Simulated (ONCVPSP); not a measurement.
# An ONCV potential for actinium, from input to tests

Task: generate the file, and judge it by its errors in other configurations, its logarithmic derivatives, its ghosts and its cutoff.

The numbers are computed with ONCVPSP 4.0.1 (PBEsol, scalar-relativistic, spin-unpolarised reference atom).

**1. The atom and the settings**

The settings as typed:

- element: actinium (Ac, Z = 89)
- type: optimised norm-conserving Vanderbilt (ONCV)
- frozen core: [Xe] 4f14 5d10
- valence charge: 11
- reference configuration: 6s2 6p6 6d1 7s1 7p1
- partial waves: 6s+7s: rc 3.00 bohr, ncon 4, nbas 8, qcut 4.1 1/bohr, 2 projectors; 6p+7p: rc 2.85 bohr, ncon 4, nbas 9, qcut 6.1 1/bohr, 2 projectors; 6d: rc 3.45 bohr, ncon 3, nbas 7, qcut 4.3 1/bohr, 1 projector; f scattering state at 0.2 Ha: rc 3.30 bohr, ncon 4, nbas 9, qcut 3.5 1/bohr, 2 projectors, debl 3.2 Ha
- local potential: polynomial inside 1.86 bohr (lpopt 3, dvloc0 0 Ha)
- core correction: Teter function fitted to the true core (icmod 2), fcfact 0.7

The outer shells as boxes (Hund's rule for the drawing; the calculation is spin-unpolarised):

```
[Xe] core
4f [↑↓][↑↓][↑↓][↑↓][↑↓][↑↓][↑↓]
5d [↑↓][↑↓][↑↓][↑↓][↑↓]
6s [↑↓]
6p [↑↓][↑↓][↑↓]
6d [↑ ][  ][  ][  ][  ]
7s [↑ ]
7p [↑ ][  ][  ]
```

The nodes and maxima of the atom's own shells, from an earlier all-electron run, set the scale for the radii.

All-electron outer shells of the reference configuration (PBEsol, scalar-relativistic, ld1.x):

```
shell  level (eV)  outermost node (bohr)  outermost maximum (bohr)
   5d      -81.43                   0.45                      0.86
   6s      -41.97                   0.83                      1.45
   6p      -21.43                   0.95                      1.75
   7s       -4.72                   1.89                      3.71
   6d       -3.22                   1.17                      2.58
   7p       -1.78                   2.38                      5.14
   5f       -1.20                   0.47                      1.27
```

**2. The generation run**

Ac.dat

```
# ATOM AND REFERENCE CONFIGURATION
# atsym  z   nc   nv     iexc    psfile
  Ac 89.00   13    5  -116133      upf
#
#   n    l    f
    1    0    2.00
    2    0    2.00
    2    1    6.00
    3    0    2.00
    3    1    6.00
    3    2   10.00
    4    0    2.00
    4    1    6.00
    4    2   10.00
    4    3   14.00
    5    0    2.00
    5    1    6.00
    5    2   10.00
    6    0    2.00
    6    1    6.00
    6    2    1.00
    7    0    1.00
    7    1    1.00
#
# PSEUDOPOTENTIAL AND OPTIMIZATION
# lmax
    3
#
#   l,   rc,      ep,       ncon, nbas, qcut
    0    3.00    0.00    4    8    4.10
    1    2.85    0.00    4    9    6.10
    2    3.45    0.00    3    7    4.30
    3    3.30    0.20    4    9    3.50
#
# LOCAL POTENTIAL
# lloc, lpopt,  rc(5),   dvloc0
    4    3    1.86    0.00
#
# VANDERBILT-KLEINMAN-BYLANDER PROJECTORs
# l, nproj, debl
    0    2    0.60
    1    2    0.80
    2    1    3.80
    3    2    3.20
#
# MODEL CORE CHARGE
# icmod, fcfact, rcfact
    2    0.70    1.10
#
# LOG DERIVATIVE ANALYSIS
# epsh1, epsh2, depsh
   -3.00    5.00    0.02
#
# OUTPUT GRID
# rlmax, drl
    6.00    0.01
#
# TEST CONFIGURATIONS
# ncnf
    4
# nvcnf
#   n    l    f
    5
    6    0    2.00
    6    1    6.00
    6    2    1.00
    7    0    2.00
    7    1    0.00
#
    5
    6    0    2.00
    6    1    6.00
    6    2    1.00
    7    0    1.00
    7    1    0.00
#
    5
    6    0    2.00
    6    1    6.00
    6    2    1.00
    7    0    0.00
    7    1    0.00
#
    5
    6    0    2.00
    6    1    6.00
    6    2    0.00
    7    0    0.00
    7    1    0.00
#
```

The run is started by

```sh
oncvpsp.x < Ac.dat > Ac.out
```

Output in Ac.out (without the consistency checks and plot data):

```text
ONCVPSP  (Optimized Norm-Conservinng Vanderbilt PSeudopotential)
scalar-relativistic version 4.0.1

#   n    l    f        energy (Ha)
    1    0    2.00    -3.9355190E+03
    2    0    2.00    -7.2657395E+02
    2    1    6.00    -6.0991873E+02
    3    0    2.00    -1.8121424E+02
    3    1    6.00    -1.4856343E+02
    3    2   10.00    -1.1885291E+02
    4    0    2.00    -4.5049445E+01
    4    1    6.00    -3.4375008E+01
    4    2   10.00    -2.3165709E+01
    4    3   14.00    -1.1103082E+01
    5    0    2.00    -9.7053133E+00
    5    1    6.00    -6.4825197E+00
    5    2   10.00    -2.9925574E+00
    6    0    2.00    -1.5423829E+00
    6    1    6.00    -7.8740959E-01
    6    2    1.00    -1.1813865E-01
    7    0    1.00    -1.7357897E-01
    7    1    1.00    -6.5341557E-02

Reference configufation results
  iterations    23
  all-electron total energy (Ha)   -2.56973375D+04

Begin loop to  construct optimized pseudo wave functions
and semi-local pseudopoentials for all angular momenta

Calculating optimized projector #   1

 for l=   0

    Fraction of norm inside rc  0.988058
    Optimizing pswf for qcut=   4.10 a_B^-1,  ecut=   8.39 Ha
    Residual kinetic energy error=  1.23D-06 Ha

    Energy error per electron        Cutoff
         Ha          eV             Ha
         0.01000     0.27211        1.89
         0.00100     0.02721        4.72
         0.00010     0.00272        6.33
         0.00001     0.00027        7.35

Calculating optimized projector #   2

 for l=   0

    Fraction of norm inside rc  0.172817
    Optimizing pswf for qcut=   4.10 a_B^-1,  ecut=   8.39 Ha
    Residual kinetic energy error=  8.30D-06 Ha

    Energy error per electron        Cutoff
         Ha          eV             Ha
         0.01000     0.27211        1.80
         0.00100     0.02721        5.16
         0.00010     0.00272        6.88
         0.00001     0.00027        8.82

Calculating optimized projector #   1

 for l=   1

    Fraction of norm inside rc  0.905121
    Optimizing pswf for qcut=   6.09 a_B^-1,  ecut=  18.57 Ha
    Residual kinetic energy error=  2.61D-09 Ha

    Energy error per electron        Cutoff
         Ha          eV             Ha
         0.01000     0.27211        5.10
         0.00100     0.02721        9.03
         0.00010     0.00272       11.44
         0.00001     0.00027       13.34

Calculating optimized projector #   2

 for l=   1

    Fraction of norm inside rc  0.040760
    Optimizing pswf for qcut=   6.09 a_B^-1,  ecut=  18.57 Ha
    Residual kinetic energy error=  8.45D-10 Ha

    Energy error per electron        Cutoff
         Ha          eV             Ha
         0.01000     0.27211        2.17
         0.00100     0.02721        6.64
         0.00010     0.00272       10.12
         0.00001     0.00027       12.52

Calculating optimized projector #   1

 for l=   2

    Fraction of norm inside rc  0.590097
    Optimizing pswf for qcut=   4.30 a_B^-1,  ecut=   9.23 Ha
    Residual kinetic energy error=  1.47D-08 Ha

    Energy error per electron        Cutoff
         Ha          eV             Ha
         0.01000     0.27211        2.77
         0.00100     0.02721        3.92
         0.00010     0.00272        4.89
         0.00001     0.00027        5.72

WARNING wellstate: localized bound state found for n= 5 l= 3
WARNING this state with energy -0.04425761
WARNING will be used for the first projector

   Wellstate for l =  3  n =  9
     eigenvalue =   3.1557
     asymptotic potential =   3.6557
     half-point radius =  5.5023

Calculating optimized projector #   1

 for l=   3

    Fraction of norm inside rc  0.878199
    Optimizing pswf for qcut=   3.49 a_B^-1,  ecut=   6.10 Ha
    Residual kinetic energy error=  1.83D-02 Ha

    Energy error per electron        Cutoff
         Ha          eV             Ha
         0.01000     0.27211        8.01
         0.00100     0.02721       29.26
         0.00010     0.00272       35.34
         0.00001     0.00027       52.94

Calculating optimized projector #   2

 for l=   3

    Fraction of norm inside rc  0.228114
    Optimizing pswf for qcut=   3.49 a_B^-1,  ecut=   6.10 Ha
    Residual kinetic energy error=  1.40D-01 Ha

    Energy error per electron        Cutoff
         Ha          eV             Ha
         0.01000     0.27211       36.41
         0.00100     0.02721       42.56
         0.00010     0.00272       57.58
         0.00001     0.00027       91.72

Construct Vanderbilt / Kleinmman-Bylander projectors

B matrix Hermiticity error, ll=   0
   1   2    1.1708E-04

  Orthonormal projector coefficients  3.7924E+00  8.5716E-01

B matrix Hermiticity error, ll=   1
   1   2    3.3999E-05

  Orthonormal projector coefficients  3.8432E+00  6.3157E-01

B matrix Hermiticity error, ll=   3
   1   2   -2.4616E-04

  Orthonormal projector coefficients  6.0106E+00 -1.5397E+00

Model core correction analysis
  based on d2Exc/dn_idn_j

d2excae - all-electron derivatives

   -2.305784D-02   -1.863388D-02   -5.346577D-03   -1.748106D-03
   -9.456762D-04
   -1.863384D-02   -2.035016D-02   -1.046561D-02   -3.805036D-03
   -1.111279D-03
   -5.346394D-03   -1.046512D-02   -1.808021D-02   -1.729506D-02
   -9.153883D-03
   -1.747864D-03   -3.804053D-03   -1.729022D-02   -2.354862D-02
   -1.625821D-02
   -9.457170D-04   -1.111291D-03   -9.146745D-03   -1.624923D-02
   -2.307906D-02

d2excps - pseudofunction derivatives with no core correction

   -4.121344D-02   -2.358328D-02   -6.429227D-03   -3.778046D-03
   -1.407381D-03
   -2.358438D-02   -2.367995D-02   -1.125528D-02   -4.287320D-03
   -1.386807D-03
   -6.429255D-03   -1.125478D-02   -1.806364D-02   -1.737262D-02
   -9.229703D-03
   -3.779048D-03   -4.286341D-03   -1.736778D-02   -2.375065D-02
   -1.629705D-02
   -1.407548D-03   -1.386840D-03   -9.222570D-03   -1.628809D-02
   -2.309972D-02

rms 2nd derivative error    4.013316E-03

amplitude prefactor, scale prefactor
   21.7596    1.0655

d2excps - pseudofunction derivatives with core correction

   -1.866139D-02   -1.650434D-02   -5.586301D-03   -1.531981D-03
   -8.089317D-04
   -1.650397D-02   -2.075378D-02   -1.100492D-02   -3.651530D-03
   -1.117678D-03
   -5.586114D-03   -1.100446D-02   -1.811418D-02   -1.729207D-02
   -9.192039D-03
   -1.531711D-03   -3.650522D-03   -1.728723D-02   -2.351949D-02
   -1.624435D-02
   -8.089474D-04   -1.117692D-03   -9.184906D-03   -1.623539D-02
   -2.307812D-02

rms 2nd derivative error    1.085228E-03

Pseudoatom total energy  -30.057357

Diagnostic tests using Vanderbilt-Kleinman-Bylander pseudopotentials
  1 or more projectors used as specified by nproj input data

   l    rcore       rmatch      e in        delta e   norm test  slope test

   0   3.0069589   3.0982566  -1.5423829   0.0000004   1.0001241   1.0001130
   0   3.0069589   3.0982566  -0.1735790   0.0000002   1.0000184   1.0000147

   1   2.8664452   2.9534767  -0.7874096  -0.0000002   1.0000785   1.0000804
   1   2.8664452   2.9534767  -0.0653416   0.0000007   1.0000206   1.0000180

   2   3.4504921   3.5552566  -0.1181387  -0.0000001   1.0000002   1.0000020

   3   3.3089879   3.4094559  -0.0442576  -0.0000019   0.9997234   0.9997113
run_diag: lschvkbbe ERROR   2   6   3  60  3.15574238E+00  3.52131662E+00
   3   3.3089879   3.4094559   3.1557424   0.3655742   2.2757490  10.7432366

 Testing for bound ghosts
   n   l    E NL Schr. Eq   E Basis Diag.   E Cutoff

   1   0       -1.542383       -1.542382     29.42
   2   0       -0.173579       -0.170260     29.42

   2   1       -0.787410       -0.787409     48.29
   3   1       -0.065341       -0.037716     48.29

   3   2       -0.118139       -0.117667     15.44

   4   3       -0.044260       -0.043975     45.12

 Testing for highly-localized positive-energy ghosts
       l    <radius>/rc     E Basis Diag.   E Cutoff

       0        0.929468        1.706811     29.42  WARNING - GHOST(+)

Test configuration 0

   n   l     f        eae           eps        diff
   1   0  2.0000-3935.51895374
   2   0  2.0000 -726.57394715
   2   1  6.0000 -609.91872606
   3   0  2.0000 -181.21423847
   3   1  6.0000 -148.56342573
   3   2 10.0000 -118.85291144
   4   0  2.0000  -45.04944450
   4   1  6.0000  -34.37500763
   4   2 10.0000  -23.16570900
   4   3 14.0000  -11.10308190
   5   0  2.0000   -9.70531330
   5   1  6.0000   -6.48251974
   5   2 10.0000   -2.99255737
   6   0  2.0000   -1.54238295   -1.54238252    4.31D-07
   6   1  6.0000   -0.78740959   -0.78740980   -2.19D-07
   6   2  1.0000   -0.11813865   -0.11813871   -6.22D-08
   7   0  1.0000   -0.17357897   -0.17357872    2.48D-07
   7   1  1.0000   -0.06534156   -0.06534088    6.79D-07

    Total energies and differences
      AE_ref= -2.56973375D+04  AE_tst= -2.56973375D+04  dif=  0.00D+00
      PS_ref= -3.00573573D+01  PS_tst= -3.00573573D+01  dif=  1.07D-14
      PSP excitation error= -1.07D-14

Test configuration 1

   n   l     f        eae           eps        diff
   1   0  2.0000-3935.46954527
   2   0  2.0000 -726.52471717
   2   1  6.0000 -609.86952548
   3   0  2.0000 -181.16489511
   3   1  6.0000 -148.51408653
   3   2 10.0000 -118.80358663
   4   0  2.0000  -45.00007590
   4   1  6.0000  -34.32564960
   4   2 10.0000  -23.11636200
   4   3 14.0000  -11.05373150
   5   0  2.0000   -9.65609187
   5   1  6.0000   -6.43339171
   5   2 10.0000   -2.94362608
   6   0  2.0000   -1.49378079   -1.49253518    1.25D-03
   6   1  6.0000   -0.74011725   -0.74017337   -5.61D-05
   6   2  1.0000   -0.08342064   -0.08358560   -1.65D-04
   7   0  2.0000   -0.14605582   -0.14596634    8.95D-05

    Total energies and differences
      AE_ref= -2.56973375D+04  AE_tst= -2.56974433D+04  dif= -1.06D-01
      PS_ref= -3.00573573D+01  PS_tst= -3.01630682D+01  dif= -1.06D-01
      PSP excitation error= -5.31D-05

Test configuration 2

   n   l     f        eae           eps        diff
   1   0  2.0000-3935.68504656
   2   0  2.0000 -726.73965718
   2   1  6.0000 -610.08446339
   3   0  2.0000 -181.37986086
   3   1  6.0000 -148.72905089
   3   2 10.0000 -119.01851887
   4   0  2.0000  -45.21501683
   4   1  6.0000  -34.54057355
   4   2 10.0000  -23.33126348
   4   3 14.0000  -11.26863159
   5   0  2.0000   -9.87072812
   5   1  6.0000   -6.64789949
   5   2 10.0000   -3.15780816
   6   0  2.0000   -1.70698800   -1.70715030   -1.62D-04
   6   1  6.0000   -0.95213444   -0.95215995   -2.55D-05
   6   2  1.0000   -0.27475934   -0.27470681    5.25D-05
   7   0  1.0000   -0.32005255   -0.32004721    5.34D-06

    Total energies and differences
      AE_ref= -2.56973375D+04  AE_tst= -2.56972118D+04  dif=  1.26D-01
      PS_ref= -3.00573573D+01  PS_tst= -2.99316281D+01  dif=  1.26D-01
      PSP excitation error= -5.99D-05

Test configuration 3

   n   l     f        eae           eps        diff
   1   0  2.0000-3935.93592602
   2   0  2.0000 -726.98979109
   2   1  6.0000 -610.33458763
   3   0  2.0000 -181.62997802
   3   1  6.0000 -148.97916289
   3   2 10.0000 -119.26859974
   4   0  2.0000  -45.46502090
   4   1  6.0000  -34.79054155
   4   2 10.0000  -23.58119312
   4   3 14.0000  -11.51855450
   5   0  2.0000  -10.12007483
   5   1  6.0000   -6.89698598
   5   2 10.0000   -3.40630549
   6   0  2.0000   -1.95325664   -1.95570597   -2.45D-03
   6   1  6.0000   -1.19506475   -1.19513990   -7.51D-05
   6   2  1.0000   -0.48996283   -0.48962825    3.35D-04

    Total energies and differences
      AE_ref= -2.56973375D+04  AE_tst= -2.56967988D+04  dif=  5.39D-01
      PS_ref= -3.00573573D+01  PS_tst= -2.95184076D+01  dif=  5.39D-01
      PSP excitation error= -2.81D-04

Test configuration 4

   n   l     f        eae           eps        diff
   1   0  2.0000-3936.28225055
   2   0  2.0000 -727.33804956
   2   1  6.0000 -610.68278823
   3   0  2.0000 -181.97744835
   3   1  6.0000 -149.32659985
   3   2 10.0000 -119.61629233
   4   0  2.0000  -45.81156986
   4   1  6.0000  -35.13698538
   4   2 10.0000  -23.92761039
   4   3 14.0000  -11.86491092
   5   0  2.0000  -10.46455035
   5   1  6.0000   -7.24080714
   5   2 10.0000   -3.74917603
   6   0  2.0000   -2.28826721   -2.28933627   -1.07D-03
   6   1  6.0000   -1.51737628   -1.51734930    2.70D-05

    Total energies and differences
      AE_ref= -2.56973375D+04  AE_tst= -2.56961725D+04  dif=  1.16D+00
      PS_ref= -3.00573573D+01  PS_tst= -2.88921697D+01  dif=  1.17D+00
      PSP excitation error= -2.06D-04
```

Wall time 6.4 s (1 thread of Intel Xeon 6975P-C, shared host).

The projector energies used in the f channel were -0.044, 3.156 Ha; the program set a typed value aside.

All-electron and pseudo partial waves u(r) = r·R(r), from the program's wave files:

```
r (bohr)    6s AE   6s PS    6p AE   6p PS
   0.173   0.0119  0.1577  -0.0200  0.0127
   0.345   0.1526  0.3096   0.2043  0.0517
   0.518  -0.4806  0.4519  -0.3100  0.1200
   0.690  -0.3957  0.5775  -0.4309  0.2171
   0.862   0.0805  0.6815  -0.1826  0.3384
   1.035   0.5393  0.7589   0.1748  0.4730
   1.208   0.8275  0.8051   0.4838  0.6035
   1.380   0.9465  0.8182   0.6934  0.7116
   1.553   0.9455  0.7994   0.8077  0.7852
   1.725   0.8731  0.7527   0.8451  0.8169
   1.898   0.7655  0.6839   0.8286  0.8085
   2.070   0.6483  0.6013   0.7783  0.7676
   2.242   0.5352  0.5126   0.7092  0.7048
   2.415   0.4329  0.4243   0.6315  0.6302
   2.588   0.3449  0.3427   0.5528  0.5525
   2.760   0.2721  0.2718   0.4780  0.4780
   2.932   0.2127  0.2127   0.4092  0.4092
   3.105   0.1649  0.1648   0.3473  0.3473
   3.278   0.1270  0.1270   0.2929  0.2929
   3.450   0.0976  0.0976   0.2460  0.2460
   3.623   0.0746  0.0746   0.2056  0.2056
   3.795   0.0569  0.0569   0.1715  0.1715
   3.968   0.0432  0.0432   0.1425  0.1424
   4.140   0.0328  0.0328   0.1182  0.1182
   4.312   0.0249  0.0249   0.0978  0.0978
   4.485   0.0188  0.0188   0.0807  0.0807
```

Densities times 4π (e/bohr³); a dash where the program caps the true core:

```
r (bohr)  pseudo valence  true core  model core
   0.173           1.796          –       50.88
   0.518           1.942          –       36.22
   0.862            2.27      37.52       17.98
   1.208           2.476      7.085       5.816
   1.553           2.143      1.098       1.081
   1.898            1.42     0.1648     0.07771
   2.242          0.7698    0.02497   5.784e-06
   2.588           0.382   0.003776   0.0009414
   2.932           0.197  0.0005835   1.617e-05
   3.278          0.1125  9.025e-05    5.08e-05
   3.623         0.07235  1.417e-05   4.837e-06
   3.968         0.05077  2.292e-06   4.644e-06
   4.312         0.03748  3.742e-07   1.497e-06
```

**3. The configuration tests of the same run**

Energies count from the reference configuration 6s2 6p6 6d1 7s1 7p1; the error is all-electron less pseudo.

| valence configuration | charge | ΔE all-electron (eV) | error AE − PS (meV) |
| --- | --- | --- | --- |
| 6s2 6p6 6d1 7s2 7p0 | 0 | -2.878 | -1.4 |
| 6s2 6p6 6d1 7s1 7p0 | +1 | 3.420 | -1.6 |
| 6s2 6p6 6d1 7s0 7p0 | +2 | 14.658 | -7.6 |
| 6s2 6p6 6d0 7s0 7p0 | +3 | 31.701 | -5.6 |

**4. Logarithmic derivatives**

Taken from the files of the generation run. The phase is arctan(r·R′/R) of the radial function R, unwrapped, with energies in Ha. A pole is an energy at which the radial function vanishes at the test radius. The pseudo phase is shifted by a multiple of π to meet the all-electron one at the reference energy. Levels narrower than the energy grid can be missing from the poles. The last column is the largest difference on the grid between −0.5 and +0.5 Ha.

| channel | radius (bohr) | reference (Ha) | poles AE | poles PS | window around the reference with phases within 0.05 rad (Ha) | largest difference near zero (rad) |
| --- | --- | --- | --- | --- | --- | --- |
| s | 3.04 | -0.17 | -1.49, 1.39 | -1.49, 1.27, 2.11 | below 1.5 | 0.002 |
| p | 2.90 | -0.07 | -0.56, 2.69 | -0.56, 2.61, 4.93 | below 3.4 | 0.000 |
| d | 3.49 | -0.12 | 0.22, 2.40 | 0.21, 1.73, 3.81 | below 0.6 | 0.009 |
| f | 3.35 | -0.04 | 0.03, 1.62, 4.31 | 0.08, 3.43 | -0.1 to 0.0 | 0.459 |

Phases (rad) along the scan:

```
E (Ha)    f AE    f PS    d AE    d PS
 -2.98   1.435   1.450   1.436   1.434
 -2.54   1.422   1.441   1.420   1.420
 -2.10   1.406   1.431   1.400   1.400
 -1.66   1.383   1.418   1.371   1.371
 -1.22   1.348   1.399   1.322   1.321
 -0.78   1.282   1.366   1.205   1.204
 -0.34   1.068   1.256   0.432   0.427
  0.10  -1.727  -1.591  -1.477  -1.479
  0.54  -2.981  -1.741  -1.766  -1.800
  0.98  -4.441  -1.814  -2.703  -3.754
  1.42  -4.658  -1.914  -4.418  -4.594
  1.86  -4.774  -2.133  -4.616  -4.754
  2.30  -4.946  -2.919  -4.697  -5.079
  2.74  -6.517  -4.123  -4.761  -7.559
  3.18  -7.637  -4.496  -4.849  -7.766
  3.62  -7.768  -7.436  -5.174  -7.833
  4.06  -7.828  -7.729  -7.421  -7.882
  4.50  -7.872  -7.790  -7.713  -7.940
  4.94  -7.922  -7.829  -7.788  -8.077
```

**5. Convergence and ghost test**

From the same output: the cutoffs (Ha) at which the residual kinetic energy of the hardest occupied pseudo-wave falls to 1 and 0.1 mHa per electron are 9.0 Ha and 11 Ha.

The program's own ghost test: no bound ghost flagged; GHOST(+) flagged for s at 46.4 eV.

Cutoff (Ha) at which the first wave of each channel reaches a given error (Ha per electron):

```
  error    s     p    d     f
1.0e-02  1.9   5.1  2.8   8.0
3.2e-03  2.9   7.5  3.4  20.0
1.0e-03  4.7   9.0  3.9  29.3
3.2e-04  5.6  10.4  4.5  32.0
1.0e-04  6.3  11.4  4.9  35.3
3.2e-05  6.8  12.5  5.3  42.3
1.0e-05  7.4  13.3  5.7  52.9
```

**6. What came out**

| quantity | value |
| --- | --- |
| cutoffs for 1 and 0.1 mHa per electron, occupied waves | 9.0 Ha and 11 Ha |
| bound ghosts | none found |
| GHOST(+) flags | s at 46 eV |
| largest test error (AE − PS) | -7.6 meV, for 6s2 6p6 6d1 7s0 7p0 |
| largest phase difference near zero energy, channels read | 0.459 rad |
| rms error of d²Exc/dn², without and with the model core | 4.01 and 1.09 mHa |
| projector energies reset by the program | f: -0.044, 3.156 Ha |

What this shows: The worst unpolarised test, 6s2 6p6 6d1 7s0 7p0, is off by 7.6 meV on 14.7 eV; by total energies transferability rates as good. By its cutoff, 9.0 Ha for the looser tolerance, it is soft on the atom at that tolerance. At the looser tolerance the 6p wave is the slowest; 7p needs 7 Ha. That counts occupied waves only; other projectors can need more. No bound ghost shows below the valence levels. Near zero energy the largest phase difference among the channels read is 0.46 rad, in the f channel. The program also flags highly localised states, GHOST(+) (s).
